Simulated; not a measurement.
# Ba2Tl5V3O12 (C2): a series of runs

The runs below take Ba2Tl5V3O12 through relaxation of cell and atoms, with PBE.

Program: an electronic-structure code. These are calculated values, not measurements. Logs are shortened: lines on timing, memory, paths and dates and some standing lists are left out, and cuts for length are marked.

## 1. The crystal as given

Symmetry: C2, No. 5, monoclinic system. The conventional cell has a = 12.980 Å, b = 13.354 Å, c = 6.079 Å, α = 90.00°, β = 109.30°, γ = 90.00°. Ba (site symmetry 2) has 6 O at 2.58 to 2.76 Å as nearest neighbours. Around Ba (site symmetry 2) lie 8 O at 2.76 to 3.03 Å. Around V (site symmetry 1) lie 4 O at 1.72 to 1.75 Å. V (site symmetry 2) has 4 O at 1.71 to 1.76 Å as nearest neighbours. Tl (site symmetry 1) has 3 O at 2.57 to 2.74 Å as nearest neighbours. Around Tl (site symmetry 2) lie 4 O at 2.66 to 2.69 Å. Tl (site symmetry 1) has 3 O at 2.55 to 2.75 Å as nearest neighbours. O (site symmetry 1) has 1 V at 1.75 Å as nearest neighbours.

The cell was built by a generator and needn't be a form met in nature.

## 2. Relaxation of cell and atoms, PBE, collinear spin, ferromagnetic start, target pressure 20 GPa, at which the enthalpy is minimised

Contents of input.yaml:

```yaml
crystal:
  lattice:
    - [6.49009, -6.67692, 0.0]
    - [6.49009, 6.67692, 0.0]
    - [-2.00957, 0.0, 5.7376]
  atoms:
    - { symbol: Ba, position: [0.47917, 0.52083, 0.0] }
    - { symbol: Ba, position: [0.79264, 0.20736, 0.0] }
    - { symbol: V, position: [0.65694, 0.94605, 0.25735], spin: 2.0 }
    - { symbol: V, position: [0.05395, 0.34306, 0.74265], spin: 2.0 }
    - { symbol: V, position: [0.57442, 0.42558, 0.5], spin: 2.0 }
    - { symbol: Tl, position: [0.49835, 0.85629, 0.63726] }
    - { symbol: Tl, position: [0.14371, 0.50165, 0.36274] }
    - { symbol: Tl, position: [0.01508, 0.98492, 0.5] }
    - { symbol: Tl, position: [0.30964, 0.12677, 0.21892] }
    - { symbol: Tl, position: [0.87323, 0.69036, 0.78108] }
    - { symbol: O, position: [0.0039, 0.26325, 0.44275] }
    - { symbol: O, position: [0.59719, 0.60676, 0.67706] }
    - { symbol: O, position: [0.91333, 0.4282, 0.84635] }
    - { symbol: O, position: [0.52536, 0.79943, 0.20594] }
    - { symbol: O, position: [0.68766, 0.41628, 0.31356] }
    - { symbol: O, position: [0.09251, 0.20316, 0.88601] }
    - { symbol: O, position: [0.58372, 0.31234, 0.68644] }
    - { symbol: O, position: [0.79684, 0.90749, 0.11399] }
    - { symbol: O, position: [0.5718, 0.08667, 0.15365] }
    - { symbol: O, position: [0.20057, 0.47464, 0.79406] }
    - { symbol: O, position: [0.73675, 0.9961, 0.55725] }
    - { symbol: O, position: [0.39324, 0.40281, 0.32294] }
hamiltonian:
  xc: pbe
  pseudopotentials: { kind: paw }
magnetization:
  spin_polarized: true
kpoints:
  mp_grid: { grid: [2, 2, 4] }
scf:
  occupations: { method: fermi_dirac, width: 0.05 }
output:
  forces: true
  stress: true
  eigenvalues: true
relax:
  f_tol: 0.01
  max_steps: 40
  cell: { stress_tol: 0.05, p_target: 20.0 }
```

Potentials or basis: built-in PAW.

Command:

```console
dft run input.yaml --threads 8 --pin off --max-ram 20480MiB --backend cpu --events-out ev --progress --plain --runs-dir out
```

Standard output:

```text
Warning: RAYON_NUM_THREADS=8 ignored (pool sized by the plan → 8); use --threads N
Engine: dft, x86_64-unknown-linux-gnu
Pseudopotentials: kind: paw
Pseudopotential: Ba, paw, valence charge 10, recommended cutoff 420 eV (normal), Ba.paw
Pseudopotential: V, paw, valence charge 13, recommended cutoff 420 eV (normal), V.paw
Pseudopotential: Tl, paw, valence charge 13, recommended cutoff 420 eV (normal), Tl.paw
Pseudopotential: O, paw, valence charge 6, recommended cutoff 420 eV (normal), O.paw
Functional definition: PBE
  parameter kappa = 0.804
  parameter beta = 0.06672455060314922
  exchange = pbe_x(kappa = kappa, mu = beta*pi^2/3)
  correlation = pbe_c(beta = beta)
Crystal: 22 atoms, lattice volume = 497.264 Å³
Basis set: ecut = 420 eV, 9759 PW (Γ), exchange–correlation on 128×128×90 points (8 copies of the dense FFT grid, shifted against one another)
Bands: 123, of which v1, the nominal top of the filled ones, is band 98 counted from 1 (97 counted from 0)
Symmetry: 2 space group operations
Space group: C2 (ITA 5), of the structure as read, at distance tolerance 7.9e-5 Å
Magnetic group: BNS 5.13 (UNI 20), of the structure as read, at distance tolerance 7.9e-5 Å
k-points: 9 of 16 (time reversal used)
Non-local potential: Ba, projectors of the file, l = 0: 3, l = 1: 2, l = 2: 2, l = 3: 2
Non-local potential: V, projectors of the file, l = 0: 3, l = 1: 2, l = 2: 3, l = 3: 1
Non-local potential: Tl, projectors of the file, l = 0: 2, l = 1: 2, l = 2: 2, l = 3: 1
Non-local potential: O, projectors of the file, l = 0: 2, l = 1: 2, l = 2: 1
PAW form: soft (Blöchl's): semilocal exchange-correlation on the pseudo side does not see the compensation charge
PAW one-centre angular grid: Ba, 194 points (default); XC on 64 Gauss nodes
PAW one-centre angular grid: V, 590 points (default); XC on 64 Gauss nodes
PAW one-centre angular grid: Tl, 590 points (default); XC on 64 Gauss nodes
PAW one-centre angular grid: O, 110 points (default); XC on 64 Gauss nodes
Initial density: superposition of atomic densities (chi_scale 0.1, normalization cell, long waves kept (reshape's long-wave potential 0.63 eV rms))
Starting moments: Σ|m| = 6 μB on 3 of 22 sites
Initial wavefunctions: pseudopotential atomic-orbital guess
Functional: x = pbe(κ = 0.804, μ = 0.2195149727645171), c = pbe(β = 0.06672455060314922)
SCF iter   1: F=—  HF=-84683.592639 eV  |F-HF|=—  |Δ(HF+E_count)|=         —  Δρ=5.01e-2 (↑5.01e-2 ↓2.90e-2)  dr2=2.14e1  dr2_m=4.44e0  M=0.000 μB ∫|m|=3.260 μB  β_m=0.30  ethr=3.10e-3  ⟨swp⟩=7.1  Hψ=9174  notcnv=0  defer=15
Mixer restart at iter 1: flushing history
[... 440 lines left out ...]
  E_paw        = -66497.340207  (= ΣΔE_a)
  E_vpaw       = -2439.815235  (= ΣTr[D̂ρ^β])
  E_aug_tail   = 0.030258  (compensation charges beyond the density's cutoff)
  E_ewald      = -14764.349777
  E_smearing   = -0.000000  (= −TS)
  E_closure    = -0.000000  (closes the sum)
  Σ components = -84675.042103   (vs F -84675.042103, Δ=0.00e0)
--- Forces (eV/Å), atoms counted from 1 ---
  atom   1  Ba     0.00000000     0.00355197     0.00000000
  atom   2  Ba    -0.00000000     0.00121118     0.00000000
  atom   3  V      0.00021883     0.00041905     0.00023539
  atom   4  V     -0.00021883     0.00041905    -0.00023539
  atom   5  V      0.00000000     0.00401837    -0.00000000
  atom   6  Tl     0.00170521    -0.00220268     0.00090742
[... 14 lines left out ...]
  atom  21  O      0.00092442    -0.00106050    -0.00008277
  atom  22  O      0.00066950    -0.00265196     0.00520228
  max |Σ_I F_I| component: 3.48e-6 eV/Å
--- Stress (GPa, compression-positive) ---
       19.960365       0.000000      -0.002830
        0.000000      19.967474       0.000000
       -0.002830       0.000000      19.983668
  P = ⅓ Tr σ = 19.9705 GPa (199.705 kbar)
--- Band table (eV; the first three rows and the last of 18) ---
  k-point 0 ↑: bands = ["-54.2755", "-54.2753", "-53.8695", "-28.3118", "-28.3112", "-28.2886", "-28.2860", "-28.2501", "-28.2481", "-27.8822", "-27.7947", "-27.6663", "-14.9909", "-14.6268", "-7.8017", "-7.6543", "-7.4101", "-7.3722", "-7.2052", "-7.1385", "-7.1192", "-7.0657", "-6.7982", "-6.7663", "-5.9186", "-5.6309", "-0.9182", "-0.6992", "-0.6124", "-0.5154", "-0.4108", "-0.3572", "-0.2902", "-0.2445", "-0.1406", "-0.0885", "-0.0165", "0.0316", "0.0630", "0.0898", "0.1141", "0.1548", "0.1825", "0.2216", "0.2255", "0.2613", "0.2654", "0.3001", "0.3798", "0.4337", "0.4838", "0.5215", "0.5556", "0.5864", "0.6220", "0.6581", "0.6688", "2.9491", "3.9254", "4.1958", "4.5906", "4.8312", "5.4024", "5.5784", "5.6635", "5.7842", "6.0343", "6.0619", "6.1305", "6.3678", "6.4420", "6.5407", "6.8776", "6.9344", "7.0041", "7.1680", "7.1968", "7.2612", "7.4307", "7.4353", "7.6150", "7.8026", "7.8454", "7.8607", "7.9087", "8.1332", "8.1655", "8.1842", "8.6012", "8.8076", "8.9012", "9.2294", "9.3854", "9.6074", "9.6624", "9.6961", "9.7167", "10.1951", "12.6016", "12.6530", "12.7876", "12.8611", "13.0453", "13.0734", "13.1732", "13.2992", "13.5412", "13.8183", "14.1770", "14.2108", "14.2756", "14.3532", "14.6053", "14.8773", "15.0152", "15.2961", "15.3694", "15.7889", "16.0505", "16.2464", "16.5279", "16.6121", "17.0771"]
[... 3 lines left out ...]
--- Relaxed structure (20 steps of the walk, 18 accepted, 2 SCFs on fresh bases) ---
  F+E_penalty+E_count = -84675.04210258 eV   max|allowed force component| = 5.202e-3 eV/Å   (the final SCF, on the basis selected at the relaxed cell)
  cell:  # Å, volume = 313.7069 Å³
    - [4.820751710965258, -5.632483735253779, -0.15360687150284114]
    - [4.820751710965258, 5.632483735253779, -0.15360687150284114]
    - [-1.62847861920854, 0.0, 5.828583315772149]
  atoms:
    - { symbol: Ba, position: [0.49322448249779016, 0.5067755175022101, 0.0] }
    - { symbol: Ba, position: [0.8072880303352344, 0.1927119696647657, 0.0] }
    - { symbol: V, position: [0.6388833177043074, 0.9370593126281002, 0.3464903336914784] }
    - { symbol: V, position: [0.0629406873718998, 0.3611166822956926, 0.6535096663085218] }
    - { symbol: V, position: [0.5960872832502667, 0.40391271674973345, 0.5] }
    - { symbol: Tl, position: [0.4399161972211846, 0.873665207985228, 0.747944194473422] }
    - { symbol: Tl, position: [0.12633479201477235, 0.5600838027788156, 0.25205580552657814] }
    - { symbol: Tl, position: [0.0676633676540316, 0.9323366323459685, 0.5] }
    - { symbol: Tl, position: [0.2547885386459953, 0.0681661503785823, 0.14763127064507198] }
    - { symbol: Tl, position: [0.9318338496214178, 0.7452114613540048, 0.8523687293549282] }
    - { symbol: O, position: [0.02589276620401866, 0.22006477619237094, 0.3832250433067529] }
    - { symbol: O, position: [0.6102791112516259, 0.6202010190054521, 0.6796162765289706] }
    - { symbol: O, position: [0.8652796543776149, 0.40808640704585325, 0.737702549796115] }
    - { symbol: O, position: [0.4276803172108864, 0.7933228036203862, 0.3142600366141684] }
    - { symbol: O, position: [0.7530749310334716, 0.47307318415465016, 0.3266797712701017] }
    - { symbol: O, position: [0.15996136141278905, 0.24638049778859347, 0.8485571873684553] }
    - { symbol: O, position: [0.52692681584535, 0.2469250689665286, 0.6733202287298985] }
    - { symbol: O, position: [0.7536195022114068, 0.8400386385872113, 0.1514428126315448] }
    - { symbol: O, position: [0.591913592954147, 0.1347203456223854, 0.2622974502038852] }
    - { symbol: O, position: [0.20667719637961388, 0.5723196827891137, 0.6857399633858315] }
    - { symbol: O, position: [0.7799352238076291, 0.9741072337959815, 0.6167749566932472] }
    - { symbol: O, position: [0.3797989809945482, 0.38972088874837435, 0.3203837234710296] }
```

It took 9.2 min on 8 threads of Intel Xeon Platinum 8259CL at 2.50GHz (Skylake/Cascade Lake), shared host; peak memory 2.8 GiB.

Results:

| Property | Result |
| --- | --- |
| Free energy | -84675.0421 eV |
| Relaxed volume | 14.26 Å³/atom |
| Relaxed cell | a = 7.415 Å, b = 7.415 Å, c = 6.052 Å, α = 101.24°, β = 101.24°, γ = 98.85° |
| Space group after relaxing (to 0.05 Å) | C2 (No. 5) |
| Energy change on relaxing (the enthalpy is what falls) | +290.2 meV/atom |
| Ionic steps | 20 |
| Pressure after relaxing | 20.0 GPa |
| Largest force after relaxing | 0.006 eV/Å |
| Band gap on the k mesh | 1.59 eV, direct |
| Net moment | 0.00 μB per cell |
| Absolute moment | 0.00 μB per cell |

Forces on the atoms (eV/Å):
```
Ba   0.000  0.004  0.000
Ba   0.000  0.001  0.000
V    0.000  0.000  0.000
V    0.000  0.000  0.000
V    0.000  0.004  0.000
Tl   0.002 -0.002  0.001
Tl  -0.002 -0.002 -0.001
Tl   0.000  0.004  0.000
Tl   0.002 -0.001  0.001
Tl  -0.002 -0.001 -0.001
O   -0.001 -0.001  0.000
O   -0.001 -0.003 -0.005
O    0.001 -0.001  0.001
O    0.002  0.001  0.000
O   -0.004 -0.001  0.001
O   -0.001  0.001  0.000
O    0.004 -0.001 -0.001
O    0.001  0.001  0.000
O   -0.001 -0.001 -0.001
O   -0.002  0.001  0.000
O    0.001 -0.001  0.000
O    0.001 -0.003  0.005
```

Step by step:
```csv
step,energy change (eV),largest force (eV/Å),volume (Å³)
1,0.0000,0.0050,497.26
2,1.3963,1.1432,428.71
3,3.9466,1.3289,378.50
4,4.6972,0.9080,359.04
5,5.6293,0.6228,341.28
6,6.0005,0.6340,332.21
7,6.0487,0.6144,324.95
8,6.1759,0.6578,319.02
9,6.0863,0.3634,317.00
10,6.4540,0.2450,312.83
11,6.2964,0.1202,313.91
12,6.2525,0.1495,314.22
13,6.1630,0.2560,314.91
14,6.1616,0.0123,314.90
15,6.1801,0.0116,314.75
16,6.1836,0.0079,314.72
17,6.2585,0.0090,314.72
18,6.3915,0.0215,313.62
19,6.3807,0.0059,313.71
20,6.3839,0.0059,313.71
```

Final structure:
```
Ba V Tl O
1.0
     4.82075   -5.63248   -0.15361
     4.82075    5.63248   -0.15361
    -1.62848    0.00000    5.82858
Ba V Tl O
2 3 5 12
Direct
  0.49322 0.50678 0.00000
  0.80729 0.19271 0.00000
  0.63888 0.93706 0.34649
  0.06294 0.36112 0.65351
  0.59609 0.40391 0.50000
  0.43992 0.87367 0.74794
  0.12633 0.56008 0.25206
  0.06766 0.93234 0.50000
  0.25479 0.06817 0.14763
  0.93183 0.74521 0.85237
  0.02589 0.22006 0.38323
  0.61028 0.62020 0.67962
  0.86528 0.40809 0.73770
  0.42768 0.79332 0.31426
  0.75307 0.47307 0.32668
  0.15996 0.24638 0.84856
  0.52693 0.24693 0.67332
  0.75362 0.84004 0.15144
  0.59191 0.13472 0.26230
  0.20668 0.57232 0.68574
  0.77994 0.97411 0.61677
  0.37980 0.38972 0.32038
```

Caveat: the volume moved by over 15 %; the plane-wave basis is chosen anew once the cell has moved, so the energies of steps on either side of that aren't comparable; the pressure holds a Pulay correction of +0.5 GPa for the finite cutoff; spin-orbit coupling is left out, which as a rule narrows the gap of such compounds by several tenths of an eV; the starting moments weren't kept.

## 3. Relaxation of cell and atoms, PBE, collinear spin, ferromagnetic start, target pressure 2 GPa, at which the enthalpy is minimised

Edit input.yaml of step 2 so:

```diff
@@ -44,2 +44,2 @@
   max_steps: 40
-  cell: { stress_tol: 0.05, p_target: 20.0 }
+  cell: { stress_tol: 0.05, p_target: 2.0 }
```

Potentials or basis: built-in PAW.

Command:

```console
dft run input.yaml --threads 8 --pin off --max-ram 20480MiB --backend cpu --events-out ev --progress --plain --runs-dir out
```

It took 3.9 min on 8 threads of AMD EPYC 7R43 (Zen 3), shared host; peak memory 2.7 GiB.

It converged, with:

* Free energy: -84681.1488 eV
* Relaxed volume: 20.32 Å³/atom
* Relaxed cell: a = 8.849 Å, b = 8.849 Å, c = 6.047 Å, α = 103.40°, β = 103.40°, γ = 90.43°
* Space group after relaxing (to 0.05 Å): C2 (No. 5)
* Energy change on relaxing (the enthalpy is what falls): +12.6 meV/atom
* Ionic steps: 13
* Pressure after relaxing: 2.0 GPa
* Largest force after relaxing: 0.010 eV/Å
* Band gap on the k mesh: 2.66 eV, direct
* Net moment: 0.00 μB per cell
* Absolute moment: 0.00 μB per cell

Forces on the atoms (eV/Å):
```
Ba   0.000  0.007  0.000
Ba   0.000 -0.001  0.000
V   -0.010 -0.003  0.000
V    0.010 -0.003  0.000
V    0.000  0.001  0.000
Tl   0.004  0.003 -0.003
Tl  -0.004  0.003  0.003
Tl   0.000  0.001  0.000
Tl  -0.001  0.001 -0.002
Tl   0.001  0.001  0.002
O    0.000  0.000 -0.003
O   -0.004 -0.005 -0.001
O   -0.005  0.006  0.002
O    0.003 -0.003  0.000
O    0.000 -0.001  0.000
O   -0.001 -0.002  0.002
O    0.000 -0.001  0.000
O    0.001 -0.002 -0.002
O    0.005  0.006 -0.002
O   -0.003 -0.003  0.000
O    0.000  0.000  0.003
O    0.004 -0.005  0.001
```

The path:
```
step  energy change (eV)  largest force (eV/Å)  volume (Å³)
   1              0.0000                0.0050       497.26
   2              0.0493                0.1271       470.94
   3              0.0963                0.1160       461.37
   4              0.1916                0.1583       450.27
   5              0.1782                0.0383       451.34
   6              0.1767                0.0483       451.39
   7              0.1767                0.0119       451.34
   8              0.2279                0.0118       451.34
   9              0.2752                0.0280       446.54
  10              0.2668                0.0154       447.30
  11              0.2675                0.0217       447.22
  12              0.2685                0.0100       447.12
  13              0.2772                0.0101       447.12
```

Final structure:
```
Ba V Tl O
1.0
     6.23320   -6.28078   -0.03297
     6.23320    6.28078   -0.03297
    -1.95918    0.00000    5.72076
Ba V Tl O
2 3 5 12
Direct
  0.48027 0.51973 0.00000
  0.80136 0.19864 0.00000
  0.65730 0.94362 0.27433
  0.05638 0.34270 0.72567
  0.57533 0.42467 0.50000
  0.47470 0.86611 0.64943
  0.13389 0.52530 0.35057
  0.03618 0.96382 0.50000
  0.29701 0.11845 0.22382
  0.88155 0.70299 0.77618
  0.01263 0.25602 0.42678
  0.59423 0.61366 0.68033
  0.90254 0.42302 0.82591
  0.50681 0.80528 0.22332
  0.69826 0.42137 0.31910
  0.10988 0.19897 0.87463
  0.57863 0.30174 0.68090
  0.80103 0.89012 0.12537
  0.57698 0.09746 0.17409
  0.19472 0.49319 0.77668
  0.74398 0.98737 0.57322
  0.38634 0.40577 0.31967
```

Levels at points of the mesh, in eV from the valence-band top:
Spin up:
```csv
k point,band 94,band 95,band 96,band 97,band 98,band 99,band 100,band 101,band 102,band 103
"(0.00, 0.00, 0.00)",-0.51,-0.49,-0.36,-0.18,0.00,2.66,3.36,3.40,3.53,3.62
"(0.00, 0.00, -0.50)",-0.51,-0.40,-0.31,-0.30,-0.17,3.06,3.14,3.35,3.41,3.56
"(0.00, -0.50, 0.00)",-0.60,-0.47,-0.35,-0.14,0.00,3.05,3.25,3.33,3.55,3.64
"(0.00, -0.50, -0.50)",-0.51,-0.41,-0.36,-0.25,-0.13,3.11,3.15,3.20,3.37,3.60
"(-0.50, -0.50, 0.00)",-0.49,-0.48,-0.33,-0.26,-0.02,3.16,3.30,3.33,3.48,3.56
"(-0.50, -0.50, -0.50)",-0.49,-0.39,-0.32,-0.18,-0.18,3.15,3.16,3.24,3.54,3.59
```
Spin down:
| k point | band 94 | band 95 | band 96 | band 97 | band 98 | band 99 | band 100 | band 101 | band 102 | band 103 |
| --- | --- | --- | --- | --- | --- | --- | --- | --- | --- | --- |
| (0.00, 0.00, 0.00) | -0.51 | -0.49 | -0.36 | -0.18 | 0.00 | 2.66 | 3.36 | 3.40 | 3.53 | 3.62 |
| (0.00, 0.00, -0.50) | -0.51 | -0.40 | -0.31 | -0.30 | -0.17 | 3.06 | 3.14 | 3.35 | 3.41 | 3.56 |
| (0.00, -0.50, 0.00) | -0.60 | -0.47 | -0.35 | -0.14 | 0.00 | 3.05 | 3.25 | 3.33 | 3.55 | 3.64 |
| (0.00, -0.50, -0.50) | -0.51 | -0.41 | -0.36 | -0.25 | -0.13 | 3.11 | 3.15 | 3.20 | 3.37 | 3.60 |
| (-0.50, -0.50, 0.00) | -0.49 | -0.48 | -0.33 | -0.26 | -0.02 | 3.16 | 3.30 | 3.33 | 3.48 | 3.56 |
| (-0.50, -0.50, -0.50) | -0.49 | -0.39 | -0.32 | -0.18 | -0.18 | 3.15 | 3.16 | 3.24 | 3.54 | 3.59 |

Caveat: the plane-wave basis is chosen anew once the cell has moved, so the energies of steps on either side of that aren't comparable; the pressure holds a Pulay correction of +0.3 GPa for the finite cutoff; spin-orbit coupling is left out, which as a rule narrows the gap of such compounds by several tenths of an eV; the starting moments weren't kept. A k mesh can miss the band edges.
